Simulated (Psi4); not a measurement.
# B3LYP/def2-SVP (core potential, sweep point 1) run of InCl (SMILES [Cl][In])

What is the vertical electron affinity of InCl at B3LYP/def2-SVP (core potential, sweep point 1)? 

Program for the calculation: Psi4 1.11.

## (1) The structure to begin with

The species is InCl (2 atoms), meant as a singlet with charge 0. As SMILES, `[Cl][In]`. The coordinates come from a PBE0-D4/def2-TZVP relaxation.

Bond lengths: Cl1–In2 2.414 Å.

## (2) A single-point energy at B3LYP/def2-SVP (core potential, sweep point 1)

calc.inp

```
memory 1600 MB

molecule m {
  0 1
  Cl     0.000000     0.000000    -0.013930
  In     0.000000     0.000000     2.399590
  symmetry c1
}

set globals {
  puream true
  scf_type pk
  dft_radial_points 99
  dft_spherical_points 590
}

energy_value = energy("b3lyp/def2-SVP")
```

Run with:

```sh
$ psi4 calc.inp calc.out -n 1
```

calc.out (excerpt; [...] marks lines left out):

```text
[...]
    !!!  WARNING: ECP capability is in beta. Please check occupations closely.  !!!
[...]
  Running in c1 symmetry.
[...]
  Nuclear repulsion =   78.274165620831809
[...]
  Multiplicity = 1
[...]
  Nalpha       = 19
  Nbeta        = 19
[...]
    Number of basis functions: 44
[...]
   @RKS iter   1:  -650.27604634428587   -9.87975e-01   8.32011e-03 ADIIS/DIIS
[...]
   @RKS iter   8:  -650.35000848216737   -4.06203e-09   3.46666e-07 DIIS
[...]
    Orbital Energies [Eh]
    ---------------------
    Doubly Occupied:
       1A   -101.446589     2A     -9.400349     3A     -7.164572
       4A     -7.161880     5A     -7.161880     6A     -4.677596
       7A     -3.081267     8A     -3.081267     9A     -3.075025
      10A     -0.785873    11A     -0.768774    12A     -0.768773
      13A     -0.763672    14A     -0.763672    15A     -0.731173
      16A     -0.379915    17A     -0.283901    18A     -0.283901
      19A     -0.255239
[...]
  @RKS Final Energy:  -650.35000848216737
   => Energetics <=
    Nuclear Repulsion Energy =             78.2741656208318091
    One-Electron Energy =               -1127.3853100470503250
    Two-Electron Energy =                 435.1751802456315090
    DFT Exchange-Correlation Energy =     -36.4140443015803683
    Empirical Dispersion Energy =           0.0000000000000000
    VV10 Nonlocal Energy =                  0.0000000000000000
    Total Energy =                       -650.3500084821673681
[...]
 Multipole Moments:
 ------------------------------------------------------------------------------------
     Multipole            Electronic (a.u.)      Nuclear  (a.u.)        Total (a.u.)
 ------------------------------------------------------------------------------------
 L = 1.  Multiply by 2.5417464519 to convert [e a0] to [Debye]
 Dipole X            :         -0.0000000            0.0000000           -0.0000000
 Dipole Y            :          0.0000000            0.0000000            0.0000000
 Dipole Z            :         38.2599742          -37.0969316            1.1630426
 Magnitude           :                                                    1.1630426
[...]
```

It took 6.6 s on 1 thread of Intel Xeon Platinum 8259CL at 2.50GHz (Skylake/Cascade Lake), shared host; peak memory 0.33 GiB.

## (3) The doublet anion at the same level

calc.inp

```
memory 1600 MB

molecule {
  -1 2
  Cl     0.000000     0.000000    -0.013930
  In     0.000000     0.000000     2.399590
  symmetry c1
}

set basis def2-SVP
set reference uks
set puream true
set scf_type pk
set dft_radial_points 99
set dft_spherical_points 590
set maxiter 100

energy("b3lyp")
```

Run with:

```sh
$ psi4 calc.inp calc.out -n 1
```

calc.out (excerpt; [...] marks lines left out):

```text
[...]
    !!!  WARNING: ECP capability is in beta. Please check occupations closely.  !!!
[...]
  Running in c1 symmetry.
[...]
  Nuclear repulsion =   78.274165620831809
[...]
  Multiplicity = 2
[...]
  Nalpha       = 20
  Nbeta        = 19
[...]
    Number of basis functions: 44
[...]
   @UKS iter   1:  -650.21782633310818   -9.29755e-01   9.90856e-03 DIIS/ADIIS
[...]
   @UKS iter   8:  -650.34601691791806   -1.91262e-08   7.93034e-07 DIIS
[...]
   @S^2 Observed:                7.516266264E-01
[...]
    Orbital Energies [Eh]
    ---------------------
    Alpha Occupied:
       1A   -101.247236     2A     -9.201436     3A     -6.965674
       4A     -6.963541     5A     -6.962779     6A     -4.443779
       7A     -2.849209     8A     -2.843840     9A     -2.842342
      10A     -0.575939    11A     -0.534066    12A     -0.532641
      13A     -0.532097    14A     -0.527729    15A     -0.516284
      16A     -0.176611    17A     -0.096002    18A     -0.095842
      19A     -0.054355    20A      0.077675
    Alpha Virtual:
      21A      0.119299    22A      0.181764    23A      0.316781
      24A      0.349668    25A      0.351413    26A      0.382651
[...]
  @UKS Final Energy:  -650.34601691791806
   => Energetics <=
    Nuclear Repulsion Energy =             78.2741656208318091
    One-Electron Energy =               -1135.5307536673456070
    Two-Electron Energy =                 443.4851019211803873
    DFT Exchange-Correlation Energy =     -36.5745307925846319
    Empirical Dispersion Energy =           0.0000000000000000
    VV10 Nonlocal Energy =                  0.0000000000000000
    Total Energy =                       -650.3460169179180639
  UHF NO Occupations:
  HONO-2 :   18  A 1.9999738
  HONO-1 :   19  A 1.9992610
[...]
 Multipole Moments:
 ------------------------------------------------------------------------------------
     Multipole            Electronic (a.u.)      Nuclear  (a.u.)        Total (a.u.)
 ------------------------------------------------------------------------------------
 L = 1.  Multiply by 2.5417464519 to convert [e a0] to [Debye]
 Dipole X            :         -0.0000002            0.0000000           -0.0000002
 Dipole Y            :          0.0000007            0.0000000            0.0000007
 Dipole Z            :         37.4706079          -37.0969316            0.3736763
 Magnitude           :                                                    0.3736763
[...]
```

It took 7.8 s on 1 thread of Intel Xeon Platinum 8259CL at 2.50GHz (Skylake/Cascade Lake), shared host; peak memory 0.33 GiB.

## (4) Summary of results

Level: B3LYP/def2-SVP (core potential, sweep point 1).

| quantity | value |
| --- | --- |
| singlet InCl: total energy | -650.35001 Eh |
| singlet InCl: dipole moment | 2.96 D |
| singlet InCl: HOMO energy | -6.95 eV |
| singlet InCl: LUMO energy | -1.90 eV |
| singlet InCl: HOMO–LUMO gap | 5.05 eV |
| doublet anion: total energy | -650.34602 Eh |
| doublet anion: HOMO energy (highest over α and β) | 2.11 eV |
| doublet anion: LUMO energy (lowest over α and β) | 3.25 eV |
| doublet anion: ⟨S²⟩ | 0.752 |
| vertical electron affinity (to the doublet anion) | -0.109 eV |

In words: The anion lies 0.11 eV (10.5 kJ/mol) above the neutral: the electron isn't bound at this level, and such a value depends on the basis. Without diffuse functions anions come out too high. The HOMO (doublet anion) lies at positive energy, 2.11 eV, from the functional's self-interaction, a short basis or an electron that isn't bound; only total energies against the neutral tell.
